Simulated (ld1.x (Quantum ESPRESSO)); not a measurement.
# Rh: generating and testing a TM potential

Do these settings give a usable potential? It is generated, then checked for transferability, scattering, ghosts and hardness.

The numbers are computed with ld1.x (Quantum ESPRESSO) 7.5 (PBE, scalar-relativistic, spin-unpolarised reference atom).

### 1 Starting point

The settings as typed:

```json
{
  "element": "rhodium (Rh, Z = 45)",
  "type": "norm-conserving Troullier–Martins (Kleinman–Bylander form)",
  "frozen core": "[Kr]",
  "valence charge": "9",
  "reference configuration": "4d8 5s0.75 5p0.25",
  "partial waves": "5s (bound): rc 2.25 bohr; 5p (bound): rc 3.85 bohr; 4d (bound): rc 1.75 bohr",
  "local potential": "all-electron potential smoothed inside 1.60 bohr (lloc = -1)",
  "core correction": "Bessel-smoothed model core, default radius (core density twice the valence density)"
}
```

### 2 The generation run

Rh.in reads:

```
 &input
   title='Rh', zed=45., rel=1, dft='PBE', iswitch=3,
   config='[Kr] 4d8 5s0.75 5p0.25',
   nld=3, rlderiv=4.20, eminld=-2.0, emaxld=5.0, deld=0.02
 /
 &inputp
   pseudotype=2, tm=.true., lloc=-1, rcloc=1.60,
   nlcc=.true., new_core_ps=.true.,
   file_pseudopw='Rh.UPF', file_wfcaegen='ae.wfc', file_wfcncgen='nc.wfc', file_beta='beta', file_chi='chi'
 /
3
5S  1  0   0.75   0.00  2.25  2.25  0.0
5P  2  1   0.25   0.00  3.85  3.85  0.0
4D  3  2   8.00   0.00  1.75  1.75  0.0
 &test
   configts(1)='4d8 5s0.75 5p0.25'
 /
```

Started as:

```bash
$ ld1.x < Rh.in > Rh.out
```

What the program wrote to Rh.out (without the banner and most projector matrices):

```text
     Program LD1 v.7.5
     --------------------------- All-electron run ----------------------------

     Rh
     scalar relativistic calculation

     atomic number is 45.00
     dft =PBE   lsd =0 sic =0 latt =0  beta=0.20 tr2=1.0E-14
     Exchange-correlation= PBE
                           (   1   4   3   4   0   0   0)
     mesh =1233 r(mesh) =  98.82371 a.u. xmin = -7.00 dx = 0.01250
     1 Ry =  13.60569312 eV, c = 137.03599908

     n l     nl                  e(Ry)          e(Ha)          e(eV)
     1 0     1S 1( 2.00)     -1693.3638      -846.6819    -23039.3876
     2 0     2S 1( 2.00)      -245.5242      -122.7621     -3340.5276
     2 1     2P 1( 6.00)      -220.0383      -110.0192     -2993.7738
     3 0     3S 1( 2.00)       -43.9020       -21.9510      -597.3178
     3 1     3P 1( 6.00)       -35.5234       -17.7617      -483.3204
     4 0     4S 1( 2.00)        -6.0985        -3.0493       -82.9749
     4 1     4P 1( 6.00)        -3.7415        -1.8708       -50.9057
     3 2     3D 1(10.00)       -22.1282       -11.0641      -301.0694
     4 2     4D 1( 8.00)        -0.4712        -0.2356        -6.4116
     5 0     5S 1( 0.75)        -0.3405        -0.1703        -4.6332
     5 1     5P 1( 0.25)        -0.0820        -0.0410        -1.1150

     final scf error:  7.4E-15 reached in  31 iterations

     Etot =   -9568.173304 Ry,   -4784.086652 Ha, -130181.629721 eV

     Ekin =    9909.408455 Ry,    4954.704228 Ha,  134824.370473 eV
     Encl =  -23094.053801 Ry,  -11547.026901 Ha, -314210.608983 eV
     Eh   =    3893.440115 Ry,    1946.720057 Ha,   52972.951391 eV
     Exc  =    -276.968073 Ry,    -138.484036 Ha,   -3768.342603 eV

     normalization and overlap integrals

     s(1S/1S) =  1.000000  <r> =   0.0326  <r2> =    0.0014  r(max) =   0.0211
     s(2S/2S) =  1.000000  <r> =   0.1419  <r2> =    0.0237  r(max) =   0.1201
     s(2P/2P) =  1.000000  <r> =   0.1237  <r2> =    0.0187  r(max) =   0.0959
     s(3S/3S) =  1.000000  <r> =   0.3906  <r2> =    0.1746  r(max) =   0.3520
     s(3P/3P) =  1.000000  <r> =   0.3905  <r2> =    0.1772  r(max) =   0.3433
     s(4S/4S) =  1.000000  <r> =   0.9804  <r2> =    1.0898  r(max) =   0.8766
     s(4P/4P) =  1.000000  <r> =   1.0820  <r2> =    1.3436  r(max) =   0.9449
     s(3D/3D) =  1.000000  <r> =   0.3704  <r2> =    0.1640  r(max) =   0.2918
     s(4D/4D) =  1.000000  <r> =   1.5854  <r2> =    3.1406  r(max) =   1.1398
     s(5S/5S) =  1.000000  <r> =   3.2766  <r2> =   12.4783  r(max) =   2.6336
     s(5P/5P) =  1.000000  <r> =   5.3014  <r2> =   34.1024  r(max) =   3.8318

     ------------------------ End of All-electron run ------------------------

     --------------------- Generating NC pseudopotential ---------------------

      Generating local potential from pseudized AE potential:
      Matching radius rcloc =   1.6000

      Local pseudo, rcloc= 1.597 Estimated cut-off energy=     9.92 Ry

      Computing core charge for nlcc:

       r > 0.97 : true rho core
      Core charge pseudized with two Bessel functions
      Integrated core pseudo-charge :  11.20

      Wfc   5S  rcut= 2.267  Using Troullier-Martins method

      Wfc   5P  rcut= 3.832  Using Troullier-Martins method

      Wfc   4D  rcut= 1.765  Using Troullier-Martins method

     ------------------- End of pseudopotential generation -------------------

     [... the all-electron block is printed once more ...]


     Computing logarithmic derivative in   4.20850
     Computing logarithmic derivative in   4.20850
     Computing the partial wave expansion
     R is outside the sphere for l=    0 j= 0.00
     R is outside the sphere for l=    1 j= 0.00
     R is outside the sphere for l=    2 j= 0.00

     ---------------------- Testing the pseudopotential ----------------------

     Rh
     scalar relativistic calculation

     atomic number is 45.00   valence charge is  9.00
     dft =PBE   lsd =0 sic =0 latt =0  beta=0.20 tr2=1.0E-14
     mesh =1233 r(mesh) =  98.82371 xmin = -7.00 dx = 0.01250

     n l     nl             e AE (Ry)        e PS (Ry)    De AE-PS (Ry)
     3 2     4D   1( 8.00)       -0.47125       -0.47125        0.00000
     1 0     5S   1( 0.75)       -0.34053       -0.34053        0.00000
     2 1     5P   1( 0.25)       -0.08195       -0.08195        0.00000

     eps = 5.5E-17  iter =  6

     Etot =   -9568.173304 Ry,   -4784.086652 Ha, -130181.629721 eV
     Etotps =   -63.636506 Ry,     -31.818253 Ha,    -865.818774 eV

     Ekin =      43.047075 Ry,      21.523537 Ha,     585.685292 eV
     Encl =    -113.812763 Ry,     -56.906382 Ha,   -1548.501531 eV
     Ehrt =      42.087210 Ry,      21.043605 Ha,     572.625667 eV
     Ecxc =     -30.507897 Ry,     -15.253949 Ha,    -415.081086 eV
     (Ecc =     -18.701433 Ry,      -9.350717 Ha,    -254.445961 eV)
     Epseu=      -4.450131 Ry,      -2.225065 Ha,     -60.547117 eV

     ---------------------- End of pseudopotential test ----------------------
```

It took 1.5 s on 1 thread of Neoverse-V1, shared host. This counts the later configuration tests of the new file too.

Partial waves on a coarse radial grid (AE all-electron, PS pseudo):

```tsv
r (bohr)	5s AE	5s PS	5p AE	5p PS
0.192	0.0636	0.0187	0.0521	0.0027
0.385	0.0986	0.0396	0.0568	0.0107
0.578	-0.1731	0.0649	-0.0844	0.0239
0.770	-0.2721	0.0972	-0.1561	0.0422
0.962	-0.1931	0.1394	-0.1436	0.0654
1.155	-0.0317	0.1943	-0.0819	0.0933
1.348	0.1410	0.2627	-0.0018	0.1253
1.540	0.2914	0.3416	0.0789	0.1607
1.732	0.4098	0.4238	0.1529	0.1986
1.925	0.4967	0.4985	0.2176	0.2381
2.118	0.5551	0.5551	0.2722	0.2774
2.310	0.5900	0.5900	0.3171	0.3148
2.502	0.6066	0.6066	0.3535	0.3489
2.695	0.6089	0.6089	0.3825	0.3784
2.888	0.6003	0.6003	0.4050	0.4024
3.080	0.5838	0.5838	0.4217	0.4205
3.272	0.5616	0.5616	0.4336	0.4332
3.465	0.5355	0.5355	0.4415	0.4414
3.658	0.5069	0.5069	0.4458	0.4458
3.850	0.4771	0.4771	0.4471	0.4471
4.043	0.4466	0.4466	0.4460	0.4460
4.235	0.4165	0.4165	0.4428	0.4428
4.428	0.3869	0.3869	0.4378	0.4378
4.620	0.3584	0.3584	0.4315	0.4315
4.812	0.3312	0.3312	0.4240	0.4240
5.005	0.3051	0.3051	0.4155	0.4155
```

### 3 Transferability test

Rh.test.in reads:

```
 &input
   title='Rh', zed=45., rel=1, dft='PBE', iswitch=2,
   config='[Kr] 4d8 5s0.75 5p0.25'
 /
 &test
   file_pseudo='Rh.UPF', nconf=8,
   configts(1)='4d8 5s0.75 5p0.25',
   configts(2)='4d8 5s1 5p0',
   configts(3)='4d8 5s0 5p0',
   configts(4)='4d7 5s0 5p0',
   configts(5)='4d7 5s1 5p0',
   configts(6)='4d8 5s0 5p1',
   configts(7)='4d6 5s0 5p0',
   configts(8)='4d9 5s0 5p0'
 /
```

Started as:

```bash
$ ld1.x < Rh.test.in > Rh.test.out
```

Rh.test.out, the pseudopotential blocks, each with the warnings that came before it:

```text
     ---------------------- Testing the pseudopotential ----------------------

     Rh
     scalar relativistic calculation

     atomic number is 45.00   valence charge is  9.00
     dft =PBE   lsd =0 sic =0 latt =0  beta=0.20 tr2=1.0E-14
     mesh =1233 r(mesh) =  98.82371 xmin = -7.00 dx = 0.01250

     n l     nl             e AE (Ry)        e PS (Ry)    De AE-PS (Ry)
     3 2     4D   1( 8.00)       -0.47125       -0.47125        0.00000
     1 0     5S   1( 0.75)       -0.34053       -0.34053        0.00000
     2 1     5P   1( 0.25)       -0.08195       -0.08195       -0.00000

     eps = 9.6E-15  iter =  5

     Etot =   -9568.173304 Ry,   -4784.086652 Ha, -130181.629721 eV
     Etotps =   -63.636506 Ry,     -31.818253 Ha,    -865.818774 eV

     Ekin =      43.047074 Ry,      21.523537 Ha,     585.685284 eV
     Encl =    -113.812763 Ry,     -56.906382 Ha,   -1548.501528 eV
     Ehrt =      42.087210 Ry,      21.043605 Ha,     572.625669 eV
     Ecxc =     -30.507897 Ry,     -15.253949 Ha,    -415.081086 eV
     (Ecc =     -18.701433 Ry,      -9.350717 Ha,    -254.445961 eV)
     Epseu=      -4.450131 Ry,      -2.225065 Ha,     -60.547114 eV

     ---------------------- End of pseudopotential test ----------------------

     ---------------------- Testing the pseudopotential ----------------------

     Rh
     [...]
     n l     nl             e AE (Ry)        e PS (Ry)    De AE-PS (Ry)
     3 2     4D   1( 8.00)       -0.43659       -0.43686        0.00027
     1 0     5S   1( 1.00)       -0.31604       -0.31589       -0.00015
     2 1     5P   1( 0.00)       -0.06254       -0.06246       -0.00008

     eps = 2.5E-15  iter =  7

     Etot =   -9568.237171 Ry,   -4784.118586 Ha, -130182.498677 eV
     Etotps =   -63.700377 Ry,     -31.850188 Ha,    -866.687777 eV
     dEtot_ae =      -0.063867 Ry
     dEtot_ps =      -0.063871 Ry,   Delta E=       0.000003 Ry

     [...]
     ---------------------- End of pseudopotential test ----------------------

     Warning: n=2, l=1 expected 0 nodes, found 1
     ---------------------- Testing the pseudopotential ----------------------

     Rh
     [...]
     n l     nl             e AE (Ry)        e PS (Ry)    De AE-PS (Ry)
     3 2     4D   1( 8.00)       -0.99835       -0.99683       -0.00151
     1 0     5S   1( 0.00)       -0.79233       -0.79428        0.00195
     2 1     5P   1( 0.00)       -0.45522       -0.45522        0.00000

     eps = 6.9E-17  iter =  8

     Etot =   -9567.688836 Ry,   -4783.844418 Ha, -130175.038199 eV
     Etotps =   -63.151211 Ry,     -31.575606 Ha,    -859.216000 eV
     dEtot_ae =       0.484468 Ry
     dEtot_ps =       0.485295 Ry,   Delta E=      -0.000827 Ry

     [...]
     ---------------------- End of pseudopotential test ----------------------

     ---------------------- Testing the pseudopotential ----------------------

     Rh
     [...]
     n l     nl             e AE (Ry)        e PS (Ry)    De AE-PS (Ry)
     3 2     4D   1( 7.00)       -1.89203       -1.90071        0.00868  !
     1 0     5S   1( 0.00)       -1.44603       -1.44784        0.00181
     2 1     5P   1( 0.00)       -1.01309       -1.01309        0.00000

     eps = 1.6E-16  iter =  7

     Etot =   -9566.254826 Ry,   -4783.127413 Ha, -130155.527503 eV
     Etotps =   -61.714598 Ry,     -30.857299 Ha,    -839.669886 eV
     dEtot_ae =       1.918478 Ry
     dEtot_ps =       1.921908 Ry,   Delta E=      -0.003430 Ry

     [...]
     ---------------------- End of pseudopotential test ----------------------

     ---------------------- Testing the pseudopotential ----------------------

     Rh
     [...]
     n l     nl             e AE (Ry)        e PS (Ry)    De AE-PS (Ry)
     3 2     4D   1( 7.00)       -1.22684       -1.23548        0.00864  !
     1 0     5S   1( 1.00)       -0.89115       -0.88910       -0.00204
     2 1     5P   1( 0.00)       -0.52302       -0.52302        0.00000

     eps = 6.8E-15  iter =  8

     Etot =   -9567.419378 Ry,   -4783.709689 Ha, -130171.372032 eV
     Etotps =   -62.878927 Ry,     -31.439463 Ha,    -855.511379 eV
     dEtot_ae =       0.753926 Ry
     dEtot_ps =       0.757580 Ry,   Delta E=      -0.003653 Ry

     [...]
     ---------------------- End of pseudopotential test ----------------------

     ---------------------- Testing the pseudopotential ----------------------

     Rh
     [...]
     n l     nl             e AE (Ry)        e PS (Ry)    De AE-PS (Ry)
     3 2     4D   1( 8.00)       -0.56190       -0.56139       -0.00051
     1 0     5S   1( 0.00)       -0.40213       -0.40256        0.00043
     2 1     5P   1( 1.00)       -0.12566       -0.12586        0.00020

     eps = 3.2E-15  iter =  7

     Etot =   -9567.972325 Ry,   -4783.986162 Ha, -130178.895262 eV
     Etotps =   -63.435403 Ry,     -31.717702 Ha,    -863.082631 eV
     dEtot_ae =       0.200979 Ry
     dEtot_ps =       0.201103 Ry,   Delta E=      -0.000124 Ry

     [...]
     ---------------------- End of pseudopotential test ----------------------

     Warning: n=1, l=0 expected 0 nodes, found 1
     ---------------------- Testing the pseudopotential ----------------------

     Rh
     [...]
     n l     nl             e AE (Ry)        e PS (Ry)    De AE-PS (Ry)
     3 2     4D   1( 6.00)       -2.90402       -2.93660        0.03258  !
     1 0     5S   1( 0.00)       -2.18179       -2.37414        0.19235  !
     2 1     5P   1( 0.00)       -1.66334       -1.66334        0.00000

     eps = 7.3E-17  iter =  7

     Etot =   -9563.865762 Ry,   -4781.932881 Ha, -130123.022630 eV
     Etotps =   -59.305919 Ry,     -29.652959 Ha,    -806.898128 eV
     dEtot_ae =       4.307542 Ry
     dEtot_ps =       4.330588 Ry,   Delta E=      -0.023046 Ry

     [...]
     ---------------------- End of pseudopotential test ----------------------

     ---------------------- Testing the pseudopotential ----------------------

     Rh
     [...]
     n l     nl             e AE (Ry)        e PS (Ry)    De AE-PS (Ry)
     3 2     4D   1( 9.00)       -0.26411       -0.26251       -0.00160
     1 0     5S   1( 0.00)       -0.24695       -0.25046        0.00351
     2 1     5P   1( 0.00)       -0.03033       -0.03143        0.00109

     eps = 5.7E-16  iter =  9

     Etot =   -9568.304006 Ry,   -4784.152003 Ha, -130183.408011 eV
     Etotps =   -63.764216 Ry,     -31.882108 Ha,    -867.556357 eV
     dEtot_ae =      -0.130702 Ry
     dEtot_ps =      -0.127710 Ry,   Delta E=      -0.002992 Ry

     [...]
     ---------------------- End of pseudopotential test ----------------------
```

Energies count from the reference configuration 4d8 5s0.75 5p0.25; the error is all-electron less pseudo. A star marks tests that logged a warning.

```csv
valence configuration,charge,ΔE all-electron (eV),error AE − PS (meV)
4d8 5s1 5p0,0,-0.869,0.0
4d8 5s0 5p0 *,+1,6.592,-11
4d7 5s0 5p0,+2,26.102,-47
4d7 5s1 5p0,+1,10.258,-50
4d8 5s0 5p1,0,2.734,-1.7
4d6 5s0 5p0 *,+3,58.607,-314
4d9 5s0 5p0,0,-1.778,-41
```

### 4 Scattering by logarithmic derivatives

Taken from the files of the generation run. The phase is arctan(r·u′/u) with u = r·R, unwrapped, with energies in Ry. A pole is an energy at which the radial function vanishes at the test radius. The pseudo phase is shifted by a multiple of π to meet the all-electron one at the reference energy. Levels narrower than the energy grid can be missing from the poles. The last column is the largest difference on the grid between −1 and +1 Ry.

| channel | radius (bohr) | reference (Ry) | poles AE | poles PS | window around the reference with phases within 0.05 rad (Ry) | largest difference near zero (rad) |
| --- | --- | --- | --- | --- | --- | --- |
| s | 4.21 | -0.34 | -0.04, 2.75 | -0.04, 2.50 | below 0.9 | 0.045 |
| p | 4.21 | -0.08 | 0.53, 3.47 | -0.67, 0.54, 3.35 | -0.6 to 4.4 | 3.136 |
| d | 4.21 | -0.47 | -0.45, 1.61, 4.85 | -0.45, 1.62, 4.88 | below 2.9 | 0.003 |

Phases (rad) along the scan:

```tsv
E (Ry)	p AE	p PS	s AE	s PS
-2.00	1.393	4.535	1.385	1.385
-1.52	1.363	4.504	1.347	1.347
-1.04	1.308	4.448	1.265	1.265
-0.56	1.163	1.171	0.764	0.763
-0.08	-0.193	-0.193	-1.543	-1.544
0.40	-1.506	-1.503	-1.774	-1.778
0.88	-1.696	-1.692	-2.136	-2.181
1.36	-1.922	-1.914	-4.026	-4.149
1.84	-3.434	-3.439	-4.531	-4.568
2.32	-4.465	-4.478	-4.653	-4.683
2.80	-4.622	-4.633	-4.718	-4.758
3.28	-4.692	-4.704	-4.772	-4.856
3.76	-4.741	-4.760	-4.839	-5.298
4.24	-4.792	-4.830	-4.981	-7.575
4.72	-4.870	-4.998	-5.959	-7.772
```

### 5 Cutoff and ghost test in a Bessel basis

A separate test, outside the generator: the pseudo-atom's Hamiltonian at the reference potential is diagonalised in spherical Bessel functions j_l(qr) that vanish at 20 bohr, with q² up to the cutoff.

All-electron valence levels (Ry): 5s -0.3405, 5p -0.0819, 4d -0.4713. The lowest levels of each channel (Ry) by cutoff; the last column sums, over occupied levels, occupation times the distance from the level at 400 Ry. A positive value at high cutoff is not a bound level.

```tsv
cutoff (Ry)	s #1	s #2	p #1	p #2	d #1	f #1	Σ f·Δε (mRy)
8	-2.0819	-0.3353	-0.0819	0.0331	0.0291	0.0896	4006.5
12	-4.0119	-0.3384	-0.0819	0.0331	-0.0012	0.0896	3761.9
21	-5.5430	-0.3404	-0.2653	-0.0819	-0.2404	0.0896	1847.0
30	-5.7931	-0.3404	-0.5749	-0.0819	-0.3863	0.0896	679.8
40	-5.8592	-0.3405	-0.6484	-0.0819	-0.4577	0.0896	108.0
50	-5.8708	-0.3405	-0.6656	-0.0819	-0.4699	0.0896	11.0
55	-5.8722	-0.3405	-0.6675	-0.0819	-0.4708	0.0896	3.4
70	-5.8731	-0.3405	-0.6690	-0.0819	-0.4712	0.0896	0.8
90	-5.8732	-0.3405	-0.6692	-0.0819	-0.4712	0.0896	0.3
400	-5.8732	-0.3405	-0.6692	-0.0819	-0.4713	0.0896	0.0
```

The sum stays within 10 mRy from 55 Ry and within 1 mRy from 70 Ry. The sum leaves out empty levels, which can need more. Ghost test: ghost states, bound below the all-electron valence or empty levels of the same l: s at -79.9 eV, p at -9.1 eV.

### 6 Results

```
                                                quantity                                                      value
               cutoffs for 10 and 1 mRy, occupied levels                                            55 Ry and 70 Ry
                                            bound ghosts                              s at -79.91 eV, p at -9.10 eV
                            largest test error (AE − PS)  -314 meV, for 4d6 5s0 5p0 (one of 2 tests with a warning)
largest phase difference near zero energy, channels read                                                  3.136 rad
```

**Reading.** It has a bound ghost (s, p), a state that the atom doesn't have, and that rules the file out. Close by lies the frozen 4s level (-83.0 eV). The worst unpolarised test, 4d6 5s0 5p0, is off by 314 meV on 58.6 eV; by total energies transferability rates as poor. That test lies far up in energy; among those under 40 eV, nearer to bonding, the largest error is 50 meV. The potential is of middling hardness: the looser tolerance needs 55 Ry. The slowest occupied level is 4d: taken alone it needs 55 Ry to come within 1 mRy, against 15 Ry for 5s. Near zero energy the largest phase difference among the channels read is 3.14 rad, in the p channel. A step near π is an extra or missing state, not a misfit of shape. The pseudo curves have a pole with no partner nearby in the atom's: p at -0.67 Ry. All of this concerns the isolated atom, not yet a solid.
